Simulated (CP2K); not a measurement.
# GFN1-xTB run of GeH2ClO (SMILES [O][GeH2][Cl])

What is the vertical electron affinity of GeH2ClO at GFN1-xTB? 

The calculation is run with CP2K 2026.2.

5 further runs of the same task are left out: 5 that didn't finish. Runs told in other sessions of the task aren't counted.

## Step 1: The molecule

The species is GeH2ClO (5 atoms), meant as a doublet with charge 0. SMILES: `[O][GeH2][Cl]`. The coordinates come from a PBE0-D4/def2-TZVP relaxation.

Bond lengths: O1–Ge2 1.781 Å, Ge2–Cl3 2.144 Å, Ge2–H4 1.531 Å, Ge2–H5 1.531 Å. Angles: O1–Ge2–Cl3 110.8°, O1–Ge2–H4 106.5°, O1–Ge2–H5 106.5°, Cl3–Ge2–H4 108.2°, Cl3–Ge2–H5 108.2°, H4–Ge2–H5 116.7°.

## Step 2: The energy at GFN1-xTB

The input, gas.inp:

```
&GLOBAL
  PROJECT_NAME gas
  RUN_TYPE ENERGY
  PRINT_LEVEL MEDIUM
&END

&FORCE_EVAL
  METHOD Quickstep
  &DFT
    MULTIPLICITY 2
    LSD T
    &QS
      METHOD XTB
      EPS_DEFAULT 1.0E-10
      &XTB
        GFN_TYPE 1
        CHECK_ATOMIC_CHARGES F
      &END
    &END
    &POISSON
      PERIODIC NONE
      POISSON_SOLVER ANALYTIC
    &END
    &SCF
      SCF_GUESS ATOMIC
      EPS_SCF 1.0E-07
      MAX_SCF 40
      &OT
        MINIMIZER CG
        PRECONDITIONER FULL_SINGLE_INVERSE
      &END
      &OUTER_SCF
        EPS_SCF 1.0E-07
        MAX_SCF 10
      &END
    &END
    &PRINT
      &MOMENTS
        PERIODIC F
        REFERENCE COM
        MAX_MOMENT 1
      &END
      &MO_CUBES
        NLUMO 3
        NHOMO -1
        WRITE_CUBE F
      &END
      &HIRSHFELD OFF
      &END
    &END
  &END
  &SUBSYS
    &CELL
      ABC 18.8 18.6 18.5
      PERIODIC NONE
    &END
    &COORD
      SCALED T
      O    0.48238564   0.46962634   0.56822973
      Ge   0.50345479   0.49707796   0.47850000
      Cl   0.42522074   0.57080376   0.43826216
      H    0.50118351   0.42919624   0.43177027
      H    0.57477926   0.53655108   0.48281892
    &END
  &END
&END
```

Started as:

```console
$ OMP_NUM_THREADS=1 cp2k.psmp -i gas.inp > gas.out 2>&1
```

Output:

```text
CP2K| version string:                                       CP2K version 2026.2
[...]
 GLOBAL| Method name                                                        CP2K
[...]
 GLOBAL| Run type                                                         ENERGY
[...]
                             - Atoms:                                          5
[...]
                             - Spherical basis functions:                     26
[...]
 Number of electrons:                                                         10
[...]
     1 OT CG       0.80E-01    0.0     0.20368610       -10.9136561568 -1.09E+01
[...]
     8 OT CG       0.26E+00    0.0     0.00000006       -11.6392387010 -1.93E-12
  *** SCF run converged in     8 steps ***
[...]
 TB_DIPOLE| Moment [Debye]          1.48873288       0.79196384      -3.85547196
 TB_DIPOLE| Derivative [a.u.]       0.00000000       0.00000000       0.00000000
[...]
 ENERGY| Total FORCE_EVAL ( QS ) energy [hartree]            -11.639238700990861
[...]
```

Run time: 0.93 s. Hardware: 1 thread of Arm Neoverse V2, shared host.

## Step 3: The singlet anion at the same level

The input, qs.inp:

```
&FORCE_EVAL
   METHOD QS
   &DFT
      CHARGE -1
      &QS
         METHOD XTB
         EPS_DEFAULT 1.0E-10
         &XTB
            GFN_TYPE 1
            CHECK_ATOMIC_CHARGES F
         &END XTB
      &END QS
      &POISSON
         PERIODIC NONE
         POISSON_SOLVER ANALYTIC
      &END POISSON
      &SCF
         SCF_GUESS ATOMIC
         EPS_SCF 1.0E-07
         MAX_SCF 40
         &OT
            MINIMIZER CG
            PRECONDITIONER FULL_SINGLE_INVERSE
         &END OT
         &OUTER_SCF
            EPS_SCF 1.0E-07
            MAX_SCF 10
         &END OUTER_SCF
      &END SCF
      &PRINT
         &MOMENTS
            PERIODIC F
            REFERENCE COM
            MAX_MOMENT 1
         &END MOMENTS
         &MO_CUBES
            NLUMO 3
            NHOMO -1
            WRITE_CUBE F
         &END MO_CUBES
         &HIRSHFELD OFF
         &END HIRSHFELD
      &END PRINT
   &END DFT
   &SUBSYS
      &CELL
         ABC 18.8 18.6 18.5
         PERIODIC NONE
      &END CELL
      &COORD
         SCALED T
         O    0.48238564   0.46962634   0.56822973
         Ge   0.50345479   0.49707796   0.47850000
         Cl   0.42522074   0.57080376   0.43826216
         H    0.50118351   0.42919624   0.43177027
         H    0.57477926   0.53655108   0.48281892
      &END COORD
   &END SUBSYS
&END FORCE_EVAL

&GLOBAL
   PROJECT_NAME qs
   RUN_TYPE ENERGY
   PRINT_LEVEL MEDIUM
&END GLOBAL
```

Started as:

```console
$ OMP_NUM_THREADS=1 cp2k.psmp -i qs.inp -o qs.out
```

Output:

```text
CP2K| version string:                                       CP2K version 2026.2
[...]
 GLOBAL| Method name                                                        CP2K
[...]
 GLOBAL| Run type                                                         ENERGY
[...]
                             - Atoms:                                          5
[...]
                             - Spherical basis functions:                     26
[...]
 Number of electrons:                                                         20
[...]
     1 OT CG       0.80E-01    0.0     0.35060820       -11.4484578046 -1.14E+01
[...]
    30 OT CG       0.61E-01    0.0     0.00000007       -11.9862817366 -1.65E-13
  *** SCF run converged in    30 steps ***
[...]
 TB_DIPOLE| Moment [Debye]          0.81321681       1.37314248      -4.09526258
 TB_DIPOLE| Derivative [a.u.]       0.00000000       0.00000000       0.00000000
[...]
 ENERGY| Total FORCE_EVAL ( QS ) energy [hartree]            -11.986281736616917
[...]
```

Wall time 0.48 s (1 thread of Arm Neoverse V2, shared host).

## Step 4: Outcome

At GFN1-xTB:

| quantity | value |
| --- | --- |
| doublet GeH2ClO: total energy | -11.63924 Eh |
| doublet GeH2ClO: dipole moment (from atomic charges alone) | 4.21 D |
| doublet GeH2ClO: HOMO energy (highest over α and β) | -12.78 eV |
| doublet GeH2ClO: dispersion energy | -3.31 kJ/mol |
| singlet anion: total energy | -11.98628 Eh |
| singlet anion: HOMO energy | -5.72 eV |
| singlet anion: dispersion energy | -3.31 kJ/mol |
| vertical electron affinity (to the singlet anion) | 9.444 eV |

**Reading.** At fixed nuclei the extra electron is bound by 9.44 eV (218 kcal/mol). A minimal valence basis can't be trusted even for the sign of an electron affinity. No empirical shift is applied, and without it xTB methods put this difference several eV too high. The dipole (doublet GeH2ClO) comes from point charges on the atoms alone, without atomic dipoles, so it is partial.
